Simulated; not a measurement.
# MnMoN3: the cost of one run

Computed with an electronic-structure code (DFT PBE, scalar-relativistic, plane waves, PAW, unless a step's input says otherwise).

## (1) Starting point

The structure is cubic, space group Pm-3m (No. 221). Conventional cell: a = 3.684 Å, b = 3.684 Å, c = 3.684 Å, α = 90.00°, β = 90.00°, γ = 90.00°. Around Mn (site symmetry m-3m) lie 6 N at 1.84 Å. Around Mo (site symmetry m-3m) lie 12 N at 2.60 Å. N (site symmetry 4/mmm) is surrounded by 2 Mn at 1.84 Å and 4 Mo at 2.60 Å.

As a file:

```cif
data_structure
_symmetry_space_group_name_H-M 'Pm-3m'
_symmetry_Int_Tables_number 221
_cell_length_a 3.6839
_cell_length_b 3.6839
_cell_length_c 3.6839
_cell_angle_alpha 90.000
_cell_angle_beta 90.000
_cell_angle_gamma 90.000
_cell_volume 49.99
loop_
_atom_site_label
_atom_site_type_symbol
_atom_site_symmetry_multiplicity
_atom_site_Wyckoff_symbol
_atom_site_fract_x
_atom_site_fract_y
_atom_site_fract_z
_atom_site_occupancy
Mn1 Mn 1 a 0.00000 0.00000 0.00000 1
Mo1 Mo 1 b 0.50000 0.50000 0.50000 1
N1 N 3 d 0.00000 0.00000 0.50000 1
```

A structure generator made this guess: species swapped into a database cell of TiCdO3 (Pm-3m, No. 221), with Mo on the Ti sites, Mn on the Cd sites and N on the O sites. The dimensions are guesses.

## (2) Probe: one point on a coarse mesh

File input.yaml:

```yaml
crystal:
  lattice:
    - [3.68388796, 0.0, 0.0]
    - [0.0, 3.68388796, 0.0]
    - [0.0, 0.0, 3.68388796]
  atoms:
    - { symbol: Mn, position: [0.0, 0.0, 0.0], spin: 4.0 }
    - { symbol: Mo, position: [0.5, 0.5, 0.5], spin: -1.0 }
    - { symbol: "N", position: [0.0, 0.0, 0.5] }
    - { symbol: "N", position: [0.5, 0.0, 0.0] }
    - { symbol: "N", position: [0.0, 0.5, 0.0] }
basis:
  ecutwfc: 420
kpoints:
  mp_grid: { grid: [6, 6, 6] }
hamiltonian:
  xc: pbe
scf:
  occupations: { method: gaussian, width: 0.1 }
  lower_state_search: "off"
output:
  forces: true
  stress: true
  eigenvalues: true
  populations: true
magnetization:
  spin_polarized: true
```

Started as:

```console
$ dft run input.yaml --threads 1 --pin off --max-ram 2560MiB --backend cpu --events-out ev --progress --plain --runs-dir out
```

What time and memory should one allow on 1 thread of Arm Neoverse V1, shared host?

About 45 s, with a peak of 0.43 GiB.
